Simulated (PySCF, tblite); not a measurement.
# C8H4F6: deprotonation

Wanted: deprotonation for C8H4F6 (`FC(F)(F)c1ccc(C(F)(F)F)cc1`).

Computed with tblite 0.8.0 and PySCF 2.14.0 and routines of our own; the level stands in each step. Atoms count from 0.

### 1 The system as given

18 atoms, charge 0, multiplicity 1; geometry from: start built from the parent or by distance geometry.

### 2 Geometry optimisation with GFN2-xTB

What the job is given:

```
{"job": {"kind": "relax", "xc": "GFN2-xTB", "basis": "xTB"}, "charge": 0, "multiplicity": 1}
F     -3.363200    -0.958100    -1.152700
C     -2.926900    -0.122400    -0.186900
F     -3.487400     1.070400    -0.378800
F     -3.449100    -0.587200     0.977300
C     -1.412000    -0.059600    -0.105200
C     -0.777700     1.099300     0.340900
C      0.628300     1.168900     0.402500
C      1.421300     0.078700     0.017400
C      2.925000     0.121700     0.101700
F      3.403200     1.383300    -0.060000
F      3.531000    -0.647800    -0.838000
F      3.369500    -0.305100     1.309900
C      0.756100    -1.091100    -0.420300
C     -0.619900    -1.157500    -0.509600
H     -1.361100     1.979800     0.666800
H      1.098400     2.074200     0.799800
H      1.355100    -1.954000    -0.737900
H     -1.108100    -2.081000    -0.856800
```

On the command line:

```sh
OMP_NUM_THREADS=1 python redox_run.py task.json out
```

The driver reads the jobs from task.json and runs them one after another.

The program printed:

```text
step      E/eV     max force
  0   -1294.51997    1.395
  1   -1294.59242    0.474
  2   -1294.62380    0.577
  3   -1294.63678    0.236
  4   -1294.64226    0.191
  5   -1294.64671    0.164
  6   -1294.65233    0.164
  7   -1294.65625    0.157
  8   -1294.65863    0.094
  9   -1294.66014    0.120
 10   -1294.66116    0.092
 11   -1294.66156    0.041
 12   -1294.66165    0.016
 13   -1294.66167    0.013
 14   -1294.66170    0.009
```

The steps of the relaxation:

```csv
step,energy from step 0 (eV),largest force (eV/Å)
0,0.0000,1.3954
1,-0.0724,0.4740
2,-0.1038,0.5772
3,-0.1168,0.2362
4,-0.1223,0.1908
5,-0.1267,0.1643
6,-0.1324,0.1640
7,-0.1363,0.1570
8,-0.1387,0.0939
9,-0.1402,0.1195
10,-0.1412,0.0915
11,-0.1416,0.0413
12,-0.1417,0.0161
13,-0.1417,0.0125
14,-0.1417,0.0092
```

Distances of close pairs at the start and the end, largest changes first:

```
   bond  before (Å)  after (Å)  change (Å)
 C5–H14       1.105      1.079      -0.026
 C7–C12       1.415      1.389      -0.026
  C5–C6       1.409      1.383      -0.026
 C4–C13       1.413      1.389      -0.024
C13–H17       1.101      1.079      -0.022
  C8–F9       1.359      1.340      -0.019
C12–H16       1.097      1.079      -0.019
 C8–F10       1.357      1.340      -0.017
```

The next job starts from the end point, and lists it.

### 3 Infrared spectrum with GFN2-xTB

What the job is given:

```
{"job": {"kind": "ir", "xc": "GFN2-xTB", "basis": "xTB"}, "charge": 0, "multiplicity": 1}
F     -3.316141    -0.940996    -1.141725
C     -2.877004    -0.126495    -0.172904
F     -3.442156     1.068780    -0.388158
F     -3.399160    -0.590625     0.977534
C     -1.373572    -0.054342    -0.113982
C     -0.761527     1.101901     0.351562
C      0.618672     1.163175     0.418725
C      1.372275     0.067895     0.018099
C      2.874971     0.126888     0.102249
F      3.353151     1.368239    -0.056762
F      3.471180    -0.637787    -0.822463
F      3.325095    -0.302054     1.295823
C      0.759740    -1.093997    -0.432783
C     -0.620133    -1.155692    -0.498051
H     -1.359353     1.948968     0.650040
H      1.107543     2.058047     0.771342
H      1.357437    -1.939180    -0.736752
H     -1.108537    -2.050093    -0.851773
```

The program printed:

```text
mode    cm-1     km/mol
  1       5.0      0.00
  2      10.6      0.43
  3      57.2      4.35
  4     120.9      5.58
  5     149.5      0.10
  6     200.7      0.00
  7     222.5      0.01
  8     266.8      0.01
  9     352.0      5.69
 10     364.5      0.00
 11     386.5      0.00
 12     396.2      1.38
 13     431.1     53.23
 14     447.7      9.30
 15     510.6      7.15
 16     514.9      0.02
 17     531.5      0.00
 18     584.0     22.72
 19     601.7      0.00
 20     609.8      0.00
 21     690.2     27.78
 22     708.9      0.10
 23     784.0      0.00
 24     827.1     52.14
 25     875.9      0.04
 26     917.5      0.00
 27     927.0      0.01
 28     978.4    114.49
 29    1040.0      9.28
 30    1042.1    584.71
 31    1071.2    453.14
 32    1073.7     47.41
 33    1076.4    151.13
 34    1079.3      1.59
 35    1149.6     19.43
 36    1194.7      0.28
 37    1232.4    352.32
 38    1268.0      0.00
 39    1273.9      2.25
 40    1323.8      2.10
 41    1407.3     16.43
 42    1477.0     11.55
 43    1589.0      0.00
 44    1597.6      0.05
 45    3102.7      0.07
 46    3104.1      0.16
 47    3111.7      1.34
 48    3113.1      1.42
ZPE 273.948  H(298)-E 308.596  G(298)-E 171.821 kJ/mol  S 458.75 J/(mol K)
```

The strongest bands and the atoms that carry them (share of the mass-weighted mode):

```csv
cm⁻¹,km/mol,atoms
431,53.2,"C6 10 %, C5 10 %, C13 10 %, C12 10 %"
827,52.1,"H17 16 %, H16 16 %, H14 16 %, H15 16 %"
978,114.5,"C5 13 %, C6 13 %, C12 13 %, C13 13 %"
1042,584.7,"C8 41 %, C1 32 %, F11 11 %"
1071,453.1,"C8 38 %, C1 32 %"
1074,47.4,"C8 20 %, C1 18 %"
1076,151.1,"C1 14 %, C8 12 %, H15 10 %"
1232,352.3,"C1 19 %, C8 19 %, C4 13 %, C7 13 %"
```

### 4 Geometry optimisation at PBE0-D3(BJ)/ma-def2-SVP

Settings changed since step 3:

```diff
@@ -1,2 +1,2 @@
-{"job": {"kind": "ir", "xc": "GFN2-xTB", "basis": "xTB"}, "charge": 0, "multiplicity": 1}
+{"job": {"xc": "PBE0", "basis": "ma-def2-SVP", "d3": "d3bj", "grid": 1, "kind": "geom"}, "charge": 0, "multiplicity": 1}
 F     -3.316141    -0.940996    -1.141725
```

The program printed:

```text
step   0  E = -904.79881598  max force = 0.010804
step   1  E = -904.79986334  max force = 0.004750
step   2  E = -904.79998417  max force = 0.002115
step   3  E = -904.80003125  max force = 0.003210
step   4  E = -904.80011577  max force = 0.001631
step   5  E = -904.80009933  max force = 0.001662
step   6  E = -904.80011750  max force = 0.000229
optimisation converged
```

Run time: 5.7 min. Hardware: 1 thread of Arm Neoverse V1, shared host; peak memory 1.6 GiB.

Along the way:

```
step  energy from step 0 (eV)  largest force component (eV/Å)
   0                   0.0000                          0.5556
   1                  -0.0285                          0.2443
   2                  -0.0318                          0.1088
   3                  -0.0331                          0.1651
   4                  -0.0354                          0.0839
   5                  -0.0349                          0.0855
   6                  -0.0354                          0.0118
```

Close pairs (by a distance rule), those that changed most:

```
   bond  before (Å)  after (Å)  change (Å)
 C5–H14       1.079      1.092      +0.013
 C6–H15       1.079      1.092      +0.013
C13–H17       1.079      1.091      +0.013
C12–H16       1.079      1.091      +0.012
C12–C13       1.383      1.392      +0.009
  C6–C7       1.389      1.396      +0.007
  C5–C6       1.383      1.390      +0.007
  C4–C5       1.389      1.396      +0.007
```

The final coordinates are the input of the step that follows.

```
                         at the end point                value
  point group (found at 0.08 Å tolerance)                   Cs
rotational constants (GHz, main isotopes)  1.902, 0.302, 0.287
                        dipole moment (D)                 0.18
```

### 5 Single point (C₈H₄F₆): wB97X-D3(BJ)/ma-def2-SVP

Geometry: PBE0-D3(BJ)/ma-def2-SVP.

What the job is given:

```
{"job": {"kind": "sp", "xc": "wB97X", "basis": "ma-def2-SVP", "d3": "d3bj", "grid": 2}, "charge": 0, "multiplicity": 1}
F     -3.379431    -0.990545    -0.898935
C     -2.892939    -0.109372    -0.020082
F     -3.450020     1.077343    -0.286032
F     -3.325858    -0.482562     1.193530
C     -1.388692    -0.044287    -0.064502
C     -0.737528     1.113030     0.365416
C      0.651913     1.164295     0.365516
C      1.386436     0.057363    -0.063304
C      2.891259     0.101465    -0.013777
F      3.360069     1.324285    -0.287318
F      3.445182    -0.748708    -0.883871
F      3.345357    -0.228911     1.204630
C      0.735924    -1.101441    -0.485679
C     -0.654852    -1.152497    -0.486538
H     -1.318592     1.977968     0.690526
H      1.166945     2.070183     0.690490
H      1.316874    -1.960890    -0.824415
H     -1.170269    -2.052711    -0.825494
```

The program printed:

```text
coarse grid: 17688 points
cycle   1  E = -905.4310003305  dE =  3.179e+00  |g| = 1.280e+00  |ddm| = 1.373e+01
cycle   2  E = -905.4662649001  dE = -3.526e-02  |g| = 1.338e+00  |ddm| = 8.804e+00
cycle   3  E = -905.7472160726  dE = -2.810e-01  |g| = 8.291e-02  |ddm| = 6.023e+00
cycle   4  E = -905.7485157210  dE = -1.300e-03  |g| = 2.943e-02  |ddm| = 3.268e-01
cycle   5  E = -905.7487185038  dE = -2.028e-04  |g| = 5.643e-03  |ddm| = 1.519e-01
cycle   6  E = -905.7487271094  dE = -8.606e-06  |g| = 1.704e-03  |ddm| = 2.504e-02
final grid: 180776 points
cycle   7  E = -905.8805473367  dE = -4.638e-05  |g| = 6.411e-03  |ddm| = 2.472e-01
cycle   8  E = -905.8805489286  dE = -1.592e-06  |g| = 5.704e-03  |ddm| = 3.124e-02
cycle   9  E = -905.8805536418  dE = -4.713e-06  |g| = 5.020e-04  |ddm| = 2.038e-02
cycle  10  E = -905.8805536871  dE = -4.524e-08  |g| = 1.431e-04  |ddm| = 2.857e-03
cycle  11  E = -905.8805536923  dE = -5.208e-09  |g| = 3.672e-05  |ddm| = 7.997e-04
converged SCF energy = -905.8805536923
```

Wall time 45 s (1 thread of Arm Neoverse V1, shared host); peak memory 1.5 GiB.

The fields below are evaluated on a grid from the run's orbitals.

Frontier orbitals at wB97X/ma-def2-SVP, with the share of their density that lies nearest to each atom:

```csv
orbital,energy (eV),lies on
HOMO,-10.69,4 C atoms about 21 % each
LUMO,0.17,"C4, C7 about 22 % each; 4 C atoms about 8 % each"
```

ELF in a plane through or near 12 of the atoms.

Ten even steps from '0' (0.00) to '9' (1.00):
```
0000000000000000000000000000
0000000000000000000000000000
0000000000000000000000000000
0000000003771002773000000000
0000000009998007999000000000
0000012008999128999002100000
0001366303995665993036631000
0001467300528779250047741000
0000246422783662872246420000
0000013288235116318823100000
0000013478335116228853100000
0001467522783663872257641000
0002688600527667250058862000
0001478503994665993058741000
0000123107999228998013210000
0000000008998007999000000000
0000000003771002773000000000
0000000000000000000000000000
0000000000000000000000000000
0000000000000000000000000000
```
The map spans 12.0 Å across and 9.5 Å up, centred on the molecule. Atoms in the plane (x, y in Å): C1 (2.9, 0.0), C4 (1.4, 0.0), C5 (0.7, 1.2), C6 (-0.7, 1.2), C7 (-1.4, 0.0), C8 (-2.9, 0.0), C12 (-0.7, -1.2), C13 (0.7, -1.2), H14 (1.2, 2.2), H15 (-1.2, 2.2), H16 (-1.2, -2.2), H17 (1.2, -2.2).

On the surface of density 0.002 e/bohr³ the electrostatic potential runs from -0.48 V near F11 to 1.35 V near H14.

### 6 Optimising the geometry with GFN2-xTB

This step treats C₈H₃F₆−, `FC(F)(F)c1[c-]cc(C(F)(F)F)cc1`.

What the job is given:

```
{"job": {"kind": "relax", "xc": "GFN2-xTB", "basis": "xTB"}, "charge": -1, "multiplicity": 1}
F     -3.363200    -0.996700    -0.904200
C     -2.903700    -0.100700    -0.043100
F     -3.432600     1.069700    -0.282800
F     -3.328400    -0.467900     1.172900
C     -1.391900    -0.048100    -0.053200
C     -0.748500     1.111300     0.356600
C      0.652300     1.170100     0.354500
C      1.397900     0.066400    -0.058300
C      2.900300     0.094600    -0.015000
F      3.350700     1.321600    -0.282000
F      3.438300    -0.752700    -0.890700
F      3.336900    -0.235600     1.204500
C      0.724800    -1.099100    -0.469100
C     -0.647400    -1.154400    -0.495400
H      1.159500     2.087100     0.691000
H      1.310500    -1.959000    -0.803400
H     -1.169100    -2.046500    -0.822500
```

The program printed:

```text
step      E/eV     max force
  0   -1285.05685    3.147
  1   -1285.33904    1.010
  2   -1285.40653    0.572
  3   -1285.44174    0.315
  4   -1285.45029    0.224
  5   -1285.45386    0.112
  6   -1285.45514    0.103
  7   -1285.45612    0.067
  8   -1285.45658    0.048
  9   -1285.45689    0.058
 10   -1285.45717    0.060
 11   -1285.45748    0.047
 12   -1285.45778    0.061
 13   -1285.45807    0.057
 14   -1285.45836    0.046
 15   -1285.45862    0.044
 16   -1285.45880    0.031
 17   -1285.45890    0.029
 18   -1285.45898    0.023
 19   -1285.45905    0.022
 20   -1285.45911    0.018
 21   -1285.45915    0.014
 22   -1285.45917    0.012
 23   -1285.45920    0.013
 24   -1285.45923    0.015
 25   -1285.45928    0.017
 26   -1285.45933    0.020
 27   -1285.45939    0.018
 28   -1285.45945    0.019
 29   -1285.45953    0.021
 30   -1285.45960    0.021
 31   -1285.45966    0.017
 32   -1285.45970    0.018
 33   -1285.45973    0.016
 34   -1285.45977    0.016
 35   -1285.45982    0.020
 36   -1285.45989    0.025
 37   -1285.45999    0.036
 38   -1285.46018    0.044
 39   -1285.46046    0.048
 40   -1285.46086    0.048
 41   -1285.46135    0.065
 42   -1285.46192    0.074
 43   -1285.46260    0.072
 44   -1285.46335    0.079
 45   -1285.46319    0.172
 46   -1285.46399    0.110
 47   -1285.46462    0.041
 48   -1285.46485    0.037
 49   -1285.46513    0.041
 50   -1285.46523    0.028
 51   -1285.46536    0.028
 52   -1285.46548    0.023
 53   -1285.46563    0.030
 54   -1285.46575    0.033
 55   -1285.46585    0.029
 56   -1285.46593    0.018
 57   -1285.46598    0.019
 58   -1285.46605    0.024
 59   -1285.46612    0.025
 60   -1285.46621    0.022
 61   -1285.46635    0.032
 62   -1285.46659    0.042
 63   -1285.46694    0.055
 64   -1285.46504    0.220
 65   -1285.46729    0.062
 66   -1285.46745    0.053
 67   -1285.46775    0.044
 68   -1285.46788    0.027
 69   -1285.46826    0.046
 70   -1285.46871    0.058
 71   -1285.46918    0.042
 72   -1285.46940    0.040
 73   -1285.46972    0.035
 74   -1285.46991    0.032
 75   -1285.47015    0.029
 76   -1285.47029    0.025
 77   -1285.47044    0.025
 78   -1285.47053    0.026
 79   -1285.47069    0.029
 80   -1285.47081    0.023
 81   -1285.47089    0.014
 82   -1285.47093    0.012
 83   -1285.47096    0.012
 84   -1285.47098    0.011
 85   -1285.47099    0.010
```

The steps of the relaxation: (not every step is listed)

```
step  energy from step 0 (eV)  largest force (eV/Å)
   0                   0.0000                3.1474
   1                  -0.2822                1.0104
   2                  -0.3497                0.5725
   3                  -0.3849                0.3151
   4                  -0.3934                0.2237
   5                  -0.3970                0.1120
   6                  -0.3983                0.1027
   7                  -0.3993                0.0673
   8                  -0.3997                0.0477
  15                  -0.4018                0.0442
  22                  -0.4023                0.0120
  29                  -0.4027                0.0206
  36                  -0.4030                0.0247
  43                  -0.4058                0.0718
  50                  -0.4084                0.0279
  57                  -0.4091                0.0188
  64                  -0.4082                0.2200
  71                  -0.4123                0.0416
  78                  -0.4137                0.0257
  80                  -0.4140                0.0233
  81                  -0.4140                0.0144
  82                  -0.4141                0.0121
  83                  -0.4141                0.0117
  84                  -0.4141                0.0114
  85                  -0.4141                0.0097
```

Close pairs (by a distance rule), those that changed most:

```csv
bond,before (Å),after (Å),change (Å)
F0–C1,1.325,1.369,+0.044
C1–F2,1.307,1.342,+0.035
C1–F3,1.339,1.369,+0.029
C8–F10,1.332,1.360,+0.029
C8–F11,1.337,1.364,+0.027
C4–C5,1.388,1.411,+0.024
C1–C4,1.513,1.491,-0.021
C5–C6,1.402,1.417,+0.015
```

The next job starts from the end point, and lists it.

### 7 Infrared spectrum with GFN2-xTB

What the job is given:

```
{"job": {"kind": "ir", "xc": "GFN2-xTB", "basis": "xTB"}, "charge": -1, "multiplicity": 1}
F     -3.334733    -0.485797    -1.287619
C     -2.836646    -0.099120    -0.072414
F     -3.514635     1.016965     0.235522
F     -3.323110    -1.049849     0.783467
C     -1.350131     0.019946    -0.049385
C     -0.789663     1.291037     0.199856
C      0.626037     1.234537     0.181780
C      1.362295     0.083910    -0.053483
C      2.851454     0.090057    -0.038524
F      3.416196     1.313531    -0.092541
F      3.414195    -0.597923    -1.068553
F      3.384866    -0.487195     1.076355
C      0.726431    -1.137293    -0.289696
C     -0.649927    -1.163638    -0.287239
H      1.172990     2.156260     0.361921
H      1.308132    -2.031444    -0.472089
H     -1.177378    -2.093884    -0.467543
```

The program printed:

```text
mode    cm-1     km/mol
  1      10.1      0.55
  2      21.0      3.28
  3      45.8      0.06
  4     114.6      0.37
  5     152.9      0.57
  6     193.7      2.35
  7     221.2      0.13
  8     227.5      0.29
  9     317.8      7.29
 10     349.1      2.42
 11     385.6      0.24
 12     392.4      0.59
 13     429.4     41.66
 14     437.5     14.34
 15     505.2      6.65
 16     510.2      0.06
 17     524.0      1.73
 18     550.1      1.49
 19     595.0      2.61
 20     606.1      0.19
 21     678.5     16.81
 22     688.4      0.05
 23     773.0      1.46
 24     801.6     23.97
 25     866.6     16.38
 26     893.0      0.82
 27     942.8    251.24
 28     957.5    266.66
 29     968.0    367.23
 30    1003.6    358.72
 31    1019.2     18.47
 32    1058.7    158.84
 33    1080.9    171.56
 34    1154.1     34.72
 35    1205.9    191.99
 36    1226.1    146.78
 37    1240.7     14.43
 38    1285.3      9.81
 39    1362.5      3.59
 40    1406.7     30.12
 41    1528.2      4.55
 42    1542.9      1.02
 43    3000.2    126.05
 44    3010.3     72.72
 45    3046.1     97.39
ZPE 235.245  H(298)-E 270.407  G(298)-E 132.366 kJ/mol  S 462.99 J/(mol K)
```

The strongest bands and the atoms that carry them (share of the mass-weighted mode):

| cm⁻¹ | km/mol | atoms |
| --- | --- | --- |
| 943 | 251.2 | C1 75 %, F0 11 % |
| 958 | 266.7 | C8 15 %, C1 15 %, C6 11 % |
| 968 | 367.2 | C8 67 % |
| 1004 | 358.7 | C8 33 %, C1 29 %, C5 10 % |
| 1059 | 158.8 | C1 23 %, C8 15 %, C4 12 % |
| 1081 | 171.6 | C8 16 %, H16 15 %, C1 12 % |
| 1206 | 192.0 | H15 20 %, C1 18 %, H14 15 %, C5 14 % |
| 1226 | 146.8 | C8 30 %, C7 24 %, H16 16 %, C5 15 % |

### 8 Relaxing the molecule at PBE0-D3(BJ)/ma-def2-SVP

This step treats C₈H₃F₆−, `FC(F)(F)c1[c-]cc(C(F)(F)F)cc1`.

Settings changed since step 7:

```diff
@@ -1,2 +1,2 @@
-{"job": {"kind": "ir", "xc": "GFN2-xTB", "basis": "xTB"}, "charge": -1, "multiplicity": 1}
+{"job": {"xc": "PBE0", "basis": "ma-def2-SVP", "d3": "d3bj", "grid": 1, "kind": "geom"}, "charge": -1, "multiplicity": 1}
 F     -3.334733    -0.485797    -1.287619
```

The program printed:

```text
step   0  E = -904.18496444  max force = 0.027023
step   1  E = -904.18672157  max force = 0.008556
step   2  E = -904.18685143  max force = 0.004592
step   3  E = -904.18698698  max force = 0.002103
step   4  E = -904.18703028  max force = 0.001201
step   5  E = -904.18706738  max force = 0.000603
step   6  E = -904.18709221  max force = 0.001654
step   7  E = -904.18708817  max force = 0.001922
step   8  E = -904.18713404  max force = 0.000817
step   9  E = -904.18713730  max force = 0.000706
step  10  E = -904.18714322  max force = 0.000161
optimisation converged
```

Run time: 8 min. Hardware: 1 thread of Arm Neoverse V1, shared host; peak memory 1.6 GiB.

Relaxation path:

```
step  energy from step 0 (eV)  largest force component (eV/Å)
   0                   0.0000                          1.3896
   1                  -0.0478                          0.4400
   2                  -0.0513                          0.2361
   3                  -0.0550                          0.1081
   4                  -0.0562                          0.0618
   5                  -0.0572                          0.0310
   6                  -0.0579                          0.0851
   7                  -0.0578                          0.0988
   8                  -0.0590                          0.0420
   9                  -0.0591                          0.0363
  10                  -0.0593                          0.0083
```

Close pairs (by a distance rule), those that changed most:

```
   bond  before (Å)  after (Å)  change (Å)
  C1–C4       1.491      1.507      +0.016
  C1–F2       1.342      1.327      -0.015
 C4–C13       1.396      1.409      +0.014
  C6–C7       1.386      1.398      +0.012
C13–H16       1.084      1.096      +0.011
 C6–H14       1.087      1.098      +0.011
C12–H15       1.082      1.093      +0.011
C12–C13       1.377      1.385      +0.009
```

The final coordinates are the input of the step that follows.

```csv
at the end point,value
point group (found at 0.08 Å tolerance),C1
"rotational constants (GHz, main isotopes)","1.920, 0.302, 0.287"
```

(Part 1 of 2 ends here.)
